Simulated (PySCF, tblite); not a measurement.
# C6H13BN2: geometry, infrared bands and NMR shifts

Wanted: the infrared bands and NMR shifts of C6H13BN2 (`C#C[C@@H](C)[C@H](C)B(N)N`), by calculation.

Computed with tblite 0.8.0 and PySCF 2.14.0, with density-fitted response routines of our own, on a single molecule in the gas phase. Atoms count from 0, in the outputs and in this text.

## Step 1: The starting structure

22 atoms, charge 0, multiplicity 1; geometry from: force field or distance geometry start.

Bonds of the start (Å): C0–C1 1.21, C1–C2 1.46, C2–C3 1.52, C2–C4 1.56, C4–C5 1.54, C4–B6 1.60, B6–N7 1.52, B6–N8 1.52, C0–H9 1.06, C2–H10 1.11, C3–H11 1.12, C3–H12 1.10, C3–H13 1.12, C4–H14 1.11, C5–H15 1.11, C5–H16 1.11, C5–H17 1.11, N7–H18 1.04, N7–H19 1.04, N8–H20 1.06, N8–H21 1.04.

## Step 2: Optimising the geometry with GFN2-xTB

What the job is given:

```
{"job": {"kind": "relax", "xc": "GFN2-xTB", "basis": "xTB"}, "charge": 0, "multiplicity": 1}
C      2.230600     0.937600     1.708200
C      1.764700     0.387400     0.730700
C      1.227100    -0.302600    -0.442900
C      1.247200    -1.810800    -0.242600
C     -0.202600     0.210500    -0.816500
C     -0.186100     1.692400    -1.231500
B     -1.310800    -0.032300     0.318400
N     -2.470700    -0.976800     0.069100
N     -1.204400     0.683100     1.659500
H      2.613800     1.428800     2.563900
H      1.896200    -0.080100    -1.298800
H      0.641800    -2.113800     0.654400
H      0.840000    -2.337100    -1.119000
H      2.297800    -2.161800    -0.080700
H     -0.534800    -0.348700    -1.718600
H     -1.187100     2.009300    -1.576900
H      0.544400     1.856300    -2.052300
H      0.107400     2.333800    -0.372500
H     -2.071600    -1.910600    -0.169100
H     -2.971900    -0.631400    -0.777300
H     -2.099100     1.230300     1.790400
H     -1.182400    -0.044100     2.403200
```

Launch:

```sh
> OMP_NUM_THREADS=1 python probes_run.py task.json out
```

This one command runs all jobs of the session in turn.

Standard output:

```text
step      E/eV     max force
  0    -720.04660    1.682
  1    -720.17348    4.214
  2    -720.22468    2.576
  3    -720.30697    0.532
  4    -720.31736    0.239
  5    -720.32607    0.282
  6    -720.32875    0.144
  7    -720.33205    0.136
  8    -720.33475    0.161
  9    -720.33717    0.141
 10    -720.33877    0.080
 11    -720.34042    0.103
 12    -720.34265    0.160
 13    -720.34575    0.164
 14    -720.34935    0.173
 15    -720.35282    0.129
 16    -720.35612    0.140
 17    -720.36053    0.177
 18    -720.36856    0.290
 19    -720.38248    0.457
 20    -720.40501    0.537
 21    -720.46514    0.770
 22    -720.55003    0.752
 23    -720.53172    2.177
 24    -720.74580    1.039
 25    -720.88610    1.085
 26    -721.09398    1.654
 27    -721.06591    3.137
 28    -721.24734    0.824
 29    -721.31173    1.059
 30    -721.40364    1.217
 31    -721.45484    0.999
 32    -721.54326    0.770
 33    -721.61371    0.630
 34    -721.66708    0.376
 35    -721.63794    1.513
 36    -721.71140    0.438
 37    -721.72899    0.350
 38    -721.78951    0.482
 39    -721.80342    0.279
 40    -721.82706    0.361
 41    -721.83514    0.246
 42    -721.84198    0.212
 43    -721.85284    0.219
 44    -721.86472    0.247
 45    -721.87429    0.205
 46    -721.88016    0.149
 47    -721.88479    0.138
 48    -721.88901    0.161
 49    -721.89299    0.159
 50    -721.89648    0.135
 51    -721.89909    0.099
 52    -721.90066    0.093
 53    -721.90220    0.100
 54    -721.90362    0.077
 55    -721.90469    0.067
 56    -721.90541    0.067
 57    -721.90598    0.057
 58    -721.90654    0.055
 59    -721.90710    0.054
 60    -721.90767    0.054
 61    -721.90826    0.061
 62    -721.90888    0.068
 63    -721.90959    0.059
 64    -721.91044    0.073
 65    -721.91144    0.070
 66    -721.91249    0.081
 67    -721.91334    0.068
 68    -721.91391    0.067
 69    -721.91431    0.053
 70    -721.91467    0.049
 71    -721.91503    0.054
 72    -721.91534    0.038
 73    -721.91559    0.033
 74    -721.91577    0.028
 75    -721.91587    0.024
 76    -721.91594    0.019
 77    -721.91601    0.020
 78    -721.91610    0.025
 79    -721.91619    0.024
 80    -721.91626    0.018
 81    -721.91631    0.019
 82    -721.91637    0.018
 83    -721.91642    0.017
 84    -721.91647    0.014
 85    -721.91652    0.018
 86    -721.91657    0.020
 87    -721.91664    0.020
 88    -721.91670    0.018
 89    -721.91674    0.011
 90    -721.91675    0.007
```

Along the way: (not every step is listed)

| step | energy from step 0 (eV) | largest force (eV/Å) |
| --- | --- | --- |
| 0 | 0.0000 | 1.6815 |
| 1 | -0.1269 | 4.2136 |
| 2 | -0.1781 | 2.5758 |
| 3 | -0.2604 | 0.5324 |
| 4 | -0.2708 | 0.2393 |
| 5 | -0.2795 | 0.2818 |
| 6 | -0.2822 | 0.1441 |
| 7 | -0.2854 | 0.1360 |
| 8 | -0.2881 | 0.1612 |
| 15 | -0.3062 | 0.1291 |
| 22 | -0.5034 | 0.7519 |
| 29 | -1.2651 | 1.0594 |
| 36 | -1.6648 | 0.4377 |
| 43 | -1.8062 | 0.2193 |
| 50 | -1.8499 | 0.1354 |
| 57 | -1.8594 | 0.0574 |
| 64 | -1.8638 | 0.0726 |
| 71 | -1.8684 | 0.0540 |
| 78 | -1.8695 | 0.0247 |
| 85 | -1.8699 | 0.0179 |
| 86 | -1.8700 | 0.0201 |
| 87 | -1.8700 | 0.0197 |
| 88 | -1.8701 | 0.0179 |
| 89 | -1.8701 | 0.0110 |
| 90 | -1.8701 | 0.0075 |

Distances of close pairs at the start and the end, largest changes first:

| bond | before (Å) | after (Å) | change (Å) |
| --- | --- | --- | --- |
| B6–N8 | 1.524 | 1.400 | -0.124 |
| B6–N7 | 1.516 | 1.405 | -0.111 |
| N8–H20 | 1.057 | 1.004 | -0.052 |
| N7–H18 | 1.043 | 1.003 | -0.040 |
| N7–H19 | 1.043 | 1.005 | -0.038 |
| N8–H21 | 1.040 | 1.003 | -0.037 |
| C3–H11 | 1.124 | 1.087 | -0.036 |
| C3–H13 | 1.119 | 1.089 | -0.031 |

The next job starts from the end point, and lists it.

## Step 3: Infrared spectrum with GFN2-xTB

What the job is given:

```
{"job": {"kind": "ir", "xc": "GFN2-xTB", "basis": "xTB"}, "charge": 0, "multiplicity": 1}
C      2.089873     0.940683     1.751561
C      1.677909     0.384092     0.774417
C      1.218211    -0.309829    -0.414178
C      1.187063    -1.816975    -0.144237
C     -0.164720     0.199126    -0.880028
C     -0.080023     1.688946    -1.228933
B     -1.338183    -0.096154     0.183112
N     -2.388729    -0.959459    -0.170449
N     -1.334297     0.513869     1.443003
H      2.440839     1.432082     2.609895
H      1.951230    -0.109265    -1.209334
H      0.471463    -2.037141     0.644271
H      0.887301    -2.351903    -1.042982
H      2.168857    -2.172660     0.163156
H     -0.382561    -0.338607    -1.810901
H     -1.040245     2.046380    -1.594291
H      0.670179     1.868668    -1.999512
H      0.189866     2.270886    -0.350825
H     -2.461490    -1.407541    -1.064900
H     -3.161705    -1.165857     0.437306
H     -2.038035     0.354941     2.141925
H     -0.573215     1.085103     1.761072
```

Standard output:

```text
mode    cm-1     km/mol
  1      20.0      0.08
  2      75.5      0.39
  3     126.0      0.53
  4     143.2      0.05
  5     190.9      0.23
  6     200.4      0.20
  7     212.5      0.22
  8     237.0      0.25
  9     247.3      0.36
 10     316.6      0.84
 11     375.2      6.37
 12     379.5      3.88
 13     395.8      3.82
 14     468.2    230.92
 15     479.1     33.95
 16     495.2    141.71
 17     513.3      2.64
 18     540.5     21.14
 19     583.5     28.04
 20     659.9     17.58
 21     677.3      8.11
 22     698.7      1.11
 23     816.4      7.32
 24     847.6      1.82
 25     891.9     38.21
 26     942.8      1.73
 27    1012.8      7.59
 28    1026.2      9.12
 29    1057.4      5.03
 30    1079.6      0.79
 31    1123.3      3.00
 32    1167.0      6.46
 33    1225.2     22.39
 34    1260.0    105.80
 35    1279.0     10.96
 36    1321.7     25.18
 37    1341.2     20.95
 38    1396.4    192.39
 39    1404.0      4.62
 40    1412.5     17.55
 41    1494.6      1.67
 42    1499.2      2.08
 43    1505.9      0.34
 44    1509.5      2.44
 45    1537.4    137.36
 46    1544.5    110.33
 47    2284.8     17.02
 48    2865.4     59.18
 49    2914.5     84.69
 50    2992.6     67.41
 51    3024.2     36.75
 52    3028.0     58.58
 53    3028.8     48.42
 54    3036.9     32.32
 55    3043.9     25.31
 56    3388.6      0.32
 57    3507.0      3.51
 58    3509.3     12.23
 59    3554.7      2.45
 60    3559.0      3.20
```

The strongest bands and the atoms that carry them (share of the mass-weighted mode):

| cm⁻¹ | km/mol | atoms |
| --- | --- | --- |
| 468 | 230.9 | H20 61 %, H18 14 % |
| 495 | 141.7 | C1 21 %, H21 18 %, C3 12 % |
| 1260 | 105.8 | B6 33 %, H10 24 %, C2 15 % |
| 1396 | 192.4 | B6 51 % |
| 1537 | 137.4 | H21 37 %, H20 37 %, N8 17 % |
| 1544 | 110.3 | H19 40 %, H18 40 %, N7 15 % |
| 2914 | 84.7 | H14 92 % |
| 2993 | 67.4 | H16 91 % |

## Step 4: NMR shieldings: PBE0/pcSseg-1

The job, as its differences from that of step 3:

```diff
@@ -1,2 +1,2 @@
-{"job": {"kind": "ir", "xc": "GFN2-xTB", "basis": "xTB"}, "charge": 0, "multiplicity": 1}
+{"job": {"kind": "nmr", "xc": "PBE0", "basis": "pcSseg-1"}, "charge": 0, "multiplicity": 1}
 C      2.089873     0.940683     1.751561
```

Method: GIAO PBE0/pcSseg-1 NMR shielding, non-relativistic, gas phase.

Standard output:

```text
coarse grid: 17792 points
cycle   1  E = -370.1944066645  dE =  1.056e+00  |g| = 6.607e-01  |ddm| = 4.164e+00
cycle   2  E = -370.1753150313  dE =  1.909e-02  |g| = 7.398e-01  |ddm| = 1.256e+00
cycle   3  E = -370.3006596842  dE = -1.253e-01  |g| = 8.262e-02  |ddm| = 6.703e-01
cycle   4  E = -370.3014321299  dE = -7.724e-04  |g| = 5.733e-02  |ddm| = 9.311e-02
cycle   5  E = -370.3021613264  dE = -7.292e-04  |g| = 1.753e-02  |ddm| = 4.866e-02
cycle   6  E = -370.3022355974  dE = -7.427e-05  |g| = 2.805e-03  |ddm| = 1.540e-02
cycle   7  E = -370.3022372973  dE = -1.700e-06  |g| = 6.583e-04  |ddm| = 3.351e-03
final grid: 170280 points
cycle   8  E = -370.3509391691  dE = -7.410e-05  |g| = 1.079e-02  |ddm| = 5.618e-02
cycle   9  E = -370.3509312947  dE =  7.874e-06  |g| = 1.242e-02  |ddm| = 1.941e-02
cycle  10  E = -370.3509665336  dE = -3.524e-05  |g| = 1.486e-03  |ddm| = 1.055e-02
cycle  11  E = -370.3509669809  dE = -4.472e-07  |g| = 6.256e-04  |ddm| = 1.484e-03
cycle  12  E = -370.3509670709  dE = -9.001e-08  |g| = 1.657e-04  |ddm| = 5.089e-04
cycle  13  E = -370.3509670773  dE = -6.466e-09  |g| = 3.347e-05  |ddm| = 1.689e-04
cycle  14  E = -370.3509670776  dE = -2.390e-10  |g| = 1.101e-05  |ddm| = 3.983e-05
converged SCF energy = -370.3509670776

GIAO shielding tensors (ppm)
atom      isotropic    diamagn.    paramagn.     s11        s22        s33       span
  0 C      110.679     259.373    -148.694     39.830     45.853    246.355    206.525
  1 C       90.848     267.047    -176.199    -11.768     -9.303    293.614    305.382
  2 C      153.357     242.588     -89.231    143.777    151.496    164.799     21.022
  3 C      162.015     247.118     -85.103    144.963    156.634    184.447     39.484
  4 C      155.043     248.718     -93.674    147.281    154.593    163.256     15.975
  5 C      166.361     246.559     -80.198    152.565    161.338    185.179     32.615
  6 B       72.723     194.350    -121.627     50.196     55.647    112.324     62.128
  7 N      199.686     316.185    -116.499    151.715    195.219    252.124    100.409
  8 N      199.549     318.521    -118.972    153.588    212.172    232.887     79.300
  9 H       30.209      35.113      -4.903     24.702     25.258     40.668     15.966
 10 H       29.217      30.396      -1.179     26.097     26.730     34.824      8.727
 11 H       30.229      30.212       0.017     26.211     30.702     33.773      7.562
 12 H       30.737      30.645       0.092     26.337     28.578     37.295     10.958
 13 H       30.215      28.648       1.567     25.573     27.781     37.290     11.716
 14 H       31.068      34.784      -3.716     28.053     29.768     35.382      7.330
 15 H       30.520      29.483       1.037     25.638     28.321     37.601     11.963
 16 H       30.712      29.971       0.741     26.467     27.772     37.897     11.430
 17 H       30.111      31.095      -0.984     26.345     29.998     33.991      7.646
 18 H       29.617      32.102      -2.485     23.600     27.673     37.578     13.978
 19 H       29.728      30.551      -0.822     23.635     26.312     39.238     15.603
 20 H       29.501      31.598      -2.097     23.725     26.328     38.450     14.724
 21 H       28.498      34.224      -5.726     20.534     28.731     36.227     15.693
```

Wall time 84 s (1 thread of Arm Neoverse N1, shared host); peak memory 1.1 GiB.

Shifts follow as δ = σ(reference) − σ, with reference shieldings (ppm) from runs at the same level and on the same kind of geometry: ¹H TMS 31.72, ¹³C TMS 186.9, ¹⁵N NH3 267.7, ¹¹B BF3·OEt2 100.1. The references are single molecules in the gas phase, so shifts against H2O, NH3, PH3, H3PO4 or CFCl3 are not on the usual liquid scales and can be off by tens of ppm. Atoms listed in one row are averaged.

| atoms | environment | σ (ppm) | δ (ppm) | δ scaled to CDCl3 |
| --- | --- | --- | --- | --- |
| C1 | alkyne carbon | 90.8 | 96.1 | 91.9 |
| C0 | terminal alkyne carbon | 110.7 | 76.2 | 72.5 |
| C2 | propargylic sp3 CH | 153.4 | 33.6 | 30.8 |
| C4 | sp3 CH bonded to B | 155.0 | 31.9 | 29.2 |
| C3 | methyl carbon | 162.0 | 24.9 | 22.4 |
| C5 | methyl carbon | 166.4 | 20.6 | 18.2 |
| H10 | hydrogen on a propargylic sp3 CH | 29.22 | 2.50 | 2.46 |
| H18, H19, H20, H21 | hydrogen on a nitrogen bonded to B | 29.34 | 2.38 | – |
| H9 | hydrogen on a terminal alkyne carbon | 30.21 | 1.51 | 1.53 |
| H11, H12, H13 | hydrogen on a methyl carbon | 30.39 | 1.32 | 1.35 |
| H15, H16, H17 | hydrogen on a methyl carbon | 30.45 | 1.27 | 1.30 |
| H14 | hydrogen on an sp3 CH bonded to B | 31.07 | 0.65 | 0.72 |
| B6 | boron bonded to C, 2 N | 72.7 | 27.3 | – |
| N7, N8 | nitrogen bonded to B, 2 H | 199.6 | 68.1 | – |

The scaled column applies a straight-line fit of computed shieldings to shifts measured in CDCl3 (root-mean-square error 0.16 ppm for H, 1.9 ppm for C).

Charges from the same density, by scheme (e):

| atoms | Mulliken | IAO | Hirshfeld | ESP fit |
| --- | --- | --- | --- | --- |
| C0 | -0.44 | -0.28 | -0.12 | -0.45 |
| C1 | 0.31 | -0.01 | -0.02 | -0.07 |
| C2 | -0.28 | -0.11 | -0.01 | 0.23 |
| C3 | -0.19 | -0.41 | -0.11 | -0.54 |
| C4 | -0.45 | -0.23 | -0.09 | -0.06 |
| C5 | -0.20 | -0.41 | -0.12 | -0.50 |
| B6 | 0.54 | 0.28 | 0.16 | 0.78 |
| N7, N8 | -0.48 | -0.59 | -0.27 | -1.13 |

Mayer bond orders: C0–C1 2.54, C1–C2 0.95, C2–C3 1.05, C2–C4 1.02, C4–C5 1.05, C4–B6 0.87, B6–N7 1.22, B6–N8 1.25.

## Step 5: Results

| quantity | value |
| --- | --- |
| strongest single infrared mode (GFN2-xTB) | 468 cm⁻¹, 231 km/mol |
| zero-point energy (GFN2-xTB) | 116.5 kcal/mol |
| ¹³C shifts against TMS (PBE0/pcSseg-1) | 96.1, 76.2, 33.6, 31.9, 24.9, 20.6 ppm |
| ¹H shifts against TMS (PBE0/pcSseg-1, means over atoms taken as alike) | 2.50, 2.38, 1.51, 1.32, 1.27, 0.65 ppm |
| ¹¹B shifts against BF3·OEt2 (PBE0/pcSseg-1) | 27.3 ppm |
| ¹⁵N shifts against NH3 (PBE0/pcSseg-1, means over atoms taken as alike) | 68.1 ppm |

What this shows: The optimisation took 90 steps and gained 1.870 eV; among the close pairs (by a distance rule), B6–N8 changed most, from 1.524 to 1.400 Å. All 60 modes are real, so the xTB geometry is a minimum. The strongest single mode, at 468 cm⁻¹, moves mainly H20. Unscaled tight-binding wavenumbers are off by several per cent, some by more. Its intensities can rank the bands wrongly. At PBE0/pcSseg-1: The largest span, 305 ppm, is at C1, where the paramagnetic term is -176 ppm.
